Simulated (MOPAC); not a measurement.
**AM1 run of CH7FOSi2 (SMILES C[SiH2]O[SiH2]F)**

Aim: the electrostatic solvation energy at fixed shape (COSMO, toluene) of CH7FOSi2 at AM1, from 2 runs. 

The calculation is run with MOPAC 23.2.5.

4 further runs of the same task are left out: 2 that didn't finish, 2 set aside as unsound or not needed.

## 1. Starting point

CH7FOSi2 has 12 atoms, charge 0, and is taken as a singlet. As SMILES, `C[SiH2]O[SiH2]F`. The shape comes from a force field and isn't a relaxed structure. This is one conformer, not always the lowest.

Bond lengths: C1–Si2 1.873 Å, Si2–O3 1.682 Å, O3–Si4 1.612 Å, Si4–F5 1.617 Å, C1–H6 1.049 Å, C1–H7 1.098 Å, C1–H8 1.099 Å, Si2–H9 1.453 Å, Si2–H10 1.508 Å, Si4–H11 1.491 Å, Si4–H12 1.493 Å. Some angles: C1–Si2–O3 114.3°, Si2–O3–Si4 137.4°, O3–Si4–F5 110.0°, C1–Si2–H9 110.6°, C1–Si2–H10 111.2°, O3–Si2–H9 107.5°, O3–Si2–H10 106.0°, Si2–C1–H6 111.2°, Si2–C1–H7 106.9°, Si2–C1–H8 110.3°.

## 2. The charge distribution at AM1

File input.mop:

```
AM1 DISP MULLIK 1SCF AUX(PRECISION=6) T=10M THREADS=1
CH7FOSi2, AM1

C     0.000000  0    0.000000  0    0.000000  0   0   0   0
Si    1.873392  1    0.000000  0    0.000000  0   1   0   0
O     1.682493  1  114.318690  1    0.000000  0   2   1   0
Si    1.611512  1  137.393160  1   56.574700  1   3   2   1
F     1.616623  1  110.017710  1   51.256480  1   4   3   2
H     1.049445  1  111.196150  1  -60.921650  1   1   2   3
H     1.098030  1  110.952450  1 -118.875710  1   1   6   2
H     1.098817  1  109.674350  1 -118.901310  1   1   6   7
H     1.453219  1  107.540500  1  179.802780  1   2   3   4
H     1.507858  1  106.783870  1 -113.371930  1   2   9   3
H     1.490523  1  110.586910  1  169.210990  1   4   3   2
H     1.492661  1  109.685390  1  117.479390  1   4  11   5
```

Started as:

```
mopac input.mop
```

input.out:

```text
MOPAC v23.2.5
AM1 CALCULATION RESULTS
[...]
           Empirical Formula: C H7 O Si2 F  =    12 atoms
      MOLECULAR POINT GROUP   :   C1
[...]
     SCF FIELD WAS ACHIEVED
[...]
                              SUM =       -174.97880 KCAL/MOL = FINAL HEAT OF FORMATION
          TOTAL ENERGY            =      -1200.60050 EV
          ELECTRONIC ENERGY       =      -3446.92464 EV
          CORE-CORE REPULSION     =       2246.32414 EV
          COSMO AREA              =        145.98 SQUARE ANGSTROMS
          COSMO VOLUME            =        143.73 CUBIC ANGSTROMS
          IONIZATION POTENTIAL    =         10.773043 EV
          HOMO LUMO ENERGIES (EV) =        -10.773  0.765
          NO. OF FILLED LEVELS    =         16
          MOLECULAR WEIGHT        =        110.2351         POINT GROUP:  C1
[...]
                             CARTESIAN COORDINATES
   1    C        0.000000000     0.000000000     0.000000000
   2   Si        1.873392000     0.000000000     0.000000000
   3    O        2.566262199     1.533203699     0.000000000
   4   Si        2.507092691     2.861533495     0.910499780
   5    F        2.771582280     2.482774334     2.459711412
   6    H       -0.379439351     0.475530820     0.855120475
   7    H       -0.319722433     0.519820329    -0.912816670
   8    H       -0.380621040    -1.029557907    -0.050368048
   9    H        2.384956395    -0.711797644    -1.159090784
  10    H        2.419203503    -0.701881497     1.217820970
  11    H        3.575029081     3.820482320     0.508519890
  12    H        1.172688246     3.522165923     0.805779053
[...]
              NET ATOMIC CHARGES AND DIPOLE CONTRIBUTIONS
  ATOM NO.   TYPE          CHARGE      No. of ELECS.   s-Pop       p-Pop
    1          C          -0.570412        4.5704     1.26004     3.31037
    2         Si           1.202957        2.7970     0.80392     1.99313
    3          O          -0.880928        6.8809     1.80868     5.07224
    4         Si           1.495485        2.5045     0.75770     1.74681
    5          F          -0.474323        7.4743     1.88035     5.59397
    6          H           0.092695        0.9073     0.90730
    7          H           0.091385        0.9086     0.90862
    8          H           0.098094        0.9019     0.90191
    9          H          -0.225204        1.2252     1.22520
   10          H          -0.243631        1.2436     1.24363
   11          H          -0.272273        1.2723     1.27227
   12          H          -0.313845        1.3138     1.31384
 DIPOLE           X         Y         Z       TOTAL
 POINT-CHG.    -0.682    -0.349    -1.158     1.389
 HYBRID        -0.481     0.027     0.125     0.498
 SUM           -1.163    -0.322    -1.033     1.589
[...]
 * JOB ENDED NORMALLY *
[...]
```

Wall time 0.04 s (1 thread of Arm Neoverse N1, shared host).

Atomic charges (e):

```csv
atom,program's own,Mulliken
C1,-0.570,-0.813
Si2,+1.203,+1.490
O3,-0.881,-0.981
Si4,+1.495,+1.758
F5,-0.474,-0.522
H6,+0.093,+0.140
H7,+0.091,+0.130
H8,+0.098,+0.138
H9,-0.225,-0.291
H10,-0.244,-0.307
H11,-0.272,-0.345
H12,-0.314,-0.399
```

## 3. The charge distribution at AM1 (COSMO toluene)

File run.mop:

```
AM1 DISP 1SCF EPS=2.37 MULLIK SINGLET AUX(PRECISION=6) T=10M THREADS=1
properties of CH7FOSi2

C     0.000000  0    0.000000  0    0.000000  0   0   0   0
Si    1.873392  1    0.000000  0    0.000000  0   1   0   0
O     1.682493  1  114.318690  1    0.000000  0   2   1   0
Si    1.611512  1  137.393160  1   56.574700  1   3   2   1
F     1.616623  1  110.017710  1   51.256480  1   4   3   2
H     1.049445  1  111.196150  1  -60.921650  1   1   2   3
H     1.098030  1  110.952450  1 -118.875710  1   1   6   2
H     1.098817  1  109.674350  1 -118.901310  1   1   6   7
H     1.453219  1  107.540500  1  179.802780  1   2   3   4
H     1.507858  1  106.783870  1 -113.371930  1   2   9   3
H     1.490523  1  110.586910  1  169.210990  1   4   3   2
H     1.492661  1  109.685390  1  117.479390  1   4  11   5
```

Started as:

```
mopac run.mop
```

run.out, cut to the lines that bear on the results:

```text
MOPAC v23.2.5
AM1 CALCULATION RESULTS
[...]
           Empirical Formula: C H7 O Si2 F  =    12 atoms
      MOLECULAR POINT GROUP   :   C1
[...]
     SCF FIELD WAS ACHIEVED
[...]
                              SUM =       -177.28696 KCAL/MOL = FINAL HEAT OF FORMATION
          VAN DER WAALS AREA      =        145.98 SQUARE ANGSTROMS
          TOTAL ENERGY            =      -1200.70059 EV
          ELECTRONIC ENERGY       =      -2346.36029 EV
          CORE-CORE REPULSION     =       1145.65970 EV
          DIELECTRIC ENERGY       =         -0.10282 EV
          COSMO AREA              =        145.98 SQUARE ANGSTROMS
          COSMO VOLUME            =        143.73 CUBIC ANGSTROMS
          IONIZATION POTENTIAL    =         10.774285 EV
          HOMO LUMO ENERGIES (EV) =        -10.774  0.805
          NO. OF FILLED LEVELS    =         16
[...]
                             CARTESIAN COORDINATES
   1    C        0.000000000     0.000000000     0.000000000
   2   Si        1.873392000     0.000000000     0.000000000
[...]
              NET ATOMIC CHARGES AND DIPOLE CONTRIBUTIONS
  ATOM NO.   TYPE          CHARGE      No. of ELECS.   s-Pop       p-Pop
    1          C          -0.574625        4.5746     1.26023     3.31440
    2         Si           1.229525        2.7705     0.79973     1.97074
    3          O          -0.885577        6.8856     1.80900     5.07657
    4         Si           1.520780        2.4792     0.75196     1.72726
    5          F          -0.481640        7.4816     1.88017     5.60147
    6          H           0.094186        0.9058     0.90581
    7          H           0.094288        0.9057     0.90571
    8          H           0.101304        0.8987     0.89870
    9          H          -0.235356        1.2354     1.23536
   10          H          -0.258761        1.2588     1.25876
   11          H          -0.281887        1.2819     1.28189
   12          H          -0.322239        1.3222     1.32224
 DIPOLE           X         Y         Z       TOTAL
 POINT-CHG.    -0.811    -0.361    -1.230     1.516
 HYBRID        -0.455     0.024     0.136     0.475
 SUM           -1.266    -0.337    -1.093     1.706
[...]
 * JOB ENDED NORMALLY *
[...]
```

Run time: 0.04 s. Hardware: 1 thread of Arm Neoverse N1, shared host.

Atomic charges (e):

```csv
atom,program's own,Mulliken
C1,-0.575,-0.819
Si2,+1.230,+1.525
O3,-0.886,-0.986
Si4,+1.521,+1.791
F5,-0.482,-0.529
H6,+0.094,+0.142
H7,+0.094,+0.134
H8,+0.101,+0.143
H9,-0.235,-0.305
H10,-0.259,-0.327
H11,-0.282,-0.358
H12,-0.322,-0.410
```

## 4. Results

Level: AM1.

```
                                        quantity            value
                         gas phase: total energy     -44.12125 Eh
                        gas phase: dipole moment           1.59 D
                          gas phase: HOMO energy        -10.77 eV
                          gas phase: LUMO energy          0.77 eV
                        gas phase: HOMO–LUMO gap         11.54 eV
                    gas phase: heat of formation  -175.0 kcal/mol
                    COSMO, toluene: total energy     -44.12493 Eh
                   COSMO, toluene: dipole moment           1.71 D
                     COSMO, toluene: HOMO energy        -10.77 eV
                     COSMO, toluene: LUMO energy          0.81 eV
                   COSMO, toluene: HOMO–LUMO gap         11.58 eV
               COSMO, toluene: heat of formation  -177.3 kcal/mol
energy change from gas to solvent at fixed shape        -0.100 eV
```

In words: The solvent model (COSMO, toluene) lowers the energy by 0.10 eV (−9.7 kJ/mol) at the same shape. It holds the electrostatic part alone, without cavity or dispersion terms. Mulliken charges (gas phase) run from -0.98 on O3 to +1.76 on Si4. Mulliken charges (COSMO, toluene) run from -0.99 on O3 to +1.79 on Si4.
